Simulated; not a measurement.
# NaV4Cu3O12: gradients and densities at the nuclei

Computed with an electronic-structure code (DFT, PBE, plane-wave PAW, default files, scalar-relativistic, as far as a step names no other, unless a step's input says otherwise).

**1. Starting point**

The structure is cubic, space group Im-3 (No. 204). Conventional cell: a = 7.340 Å, b = 7.340 Å, c = 7.340 Å, α = 90.00°, β = 90.00°, γ = 90.00°. Around Na (site symmetry m-3) lie 12 O at 2.61 Å. V (site symmetry -3) has 6 O at 1.94 Å as nearest neighbours. Cu (site symmetry mmm) has 4 O at 1.97 Å as nearest neighbours. O (site symmetry m) has 2 V at 1.94 Å and 1 Cu at 1.97 Å and 1 Na at 2.61 Å as nearest neighbours.

Structure file:

```
CELL_PARAMETERS angstrom
-3.67024 3.67024 3.67024
3.67024 -3.67024 3.67024
3.67024 3.67024 -3.67024
ATOMIC_POSITIONS crystal
Na 0.00000 0.00000 0.00000
V 0.50000 0.50000 0.50000
V 0.50000 0.00000 0.00000
V 0.00000 0.50000 0.00000
V 0.00000 0.00000 0.50000
Cu 0.50000 0.50000 0.00000
Cu 0.50000 0.00000 0.50000
Cu 0.00000 0.50000 0.50000
O 0.81598 0.69528 0.51126
O 0.18402 0.30472 0.48874
O 0.18402 0.69528 0.87931
O 0.81598 0.30472 0.12069
O 0.69528 0.51126 0.81598
O 0.30472 0.48874 0.18402
O 0.69528 0.87931 0.18402
O 0.30472 0.12069 0.81598
O 0.51126 0.81598 0.69528
O 0.48874 0.18402 0.30472
O 0.12069 0.81598 0.30472
O 0.87931 0.18402 0.69528
```

**2. Single point at the given positions**

Input file input.yaml:

```yaml
crystal:
  lattice:
    - [-3.670241, 3.670241, 3.670241]
    - [3.670241, -3.670241, 3.670241]
    - [3.670241, 3.670241, -3.670241]
  atoms:
    - { symbol: Na, position: [0.0, 0.0, 0.0] }
    - { symbol: V, position: [0.5, 0.5, 0.5] }
    - { symbol: V, position: [0.5, 0.0, 0.0] }
    - { symbol: V, position: [0.0, 0.5, 0.0] }
    - { symbol: V, position: [0.0, 0.0, 0.5] }
    - { symbol: Cu, position: [0.5, 0.5, 0.0] }
    - { symbol: Cu, position: [0.5, 0.0, 0.5] }
    - { symbol: Cu, position: [0.0, 0.5, 0.5] }
    - { symbol: O, position: [0.8159765, 0.6952815, 0.511258] }
    - { symbol: O, position: [0.1840235, 0.3047185, 0.488742] }
    - { symbol: O, position: [0.1840235, 0.6952815, 0.879305] }
    - { symbol: O, position: [0.8159765, 0.3047185, 0.120695] }
    - { symbol: O, position: [0.6952815, 0.511258, 0.8159765] }
    - { symbol: O, position: [0.3047185, 0.488742, 0.1840235] }
    - { symbol: O, position: [0.6952815, 0.879305, 0.1840235] }
    - { symbol: O, position: [0.3047185, 0.120695, 0.8159765] }
    - { symbol: O, position: [0.511258, 0.8159765, 0.6952815] }
    - { symbol: O, position: [0.488742, 0.1840235, 0.3047185] }
    - { symbol: O, position: [0.120695, 0.8159765, 0.3047185] }
    - { symbol: O, position: [0.879305, 0.1840235, 0.6952815] }
kpoints:
  mp_grid: { grid: [4, 4, 4] }
scf:
  occupations: { method: fermi_dirac, width: 0.02 }
hamiltonian:
  xc: pbe
  pseudopotentials: { kind: paw }
output:
  forces: true
  stress: true
  populations: true
  efg:
    quadrupole_moments_barn: { Na: 0.104, V: -0.052, Cu: -0.22, O: -0.02558 }
    contact_densities: true
  write_density: true
  write_potential: true
  elf: true
  volumetric_format: npy
```

On the command line:

```sh
dft run input.yaml --threads 1 --pin off --max-ram 2560MiB --backend cpu --events-out ev --progress --plain --runs-dir out
```

Q: Estimate wall time and peak memory on 1 thread of Arm Neoverse V1, shared host.

About 25 s, with a peak of 0.64 GiB.
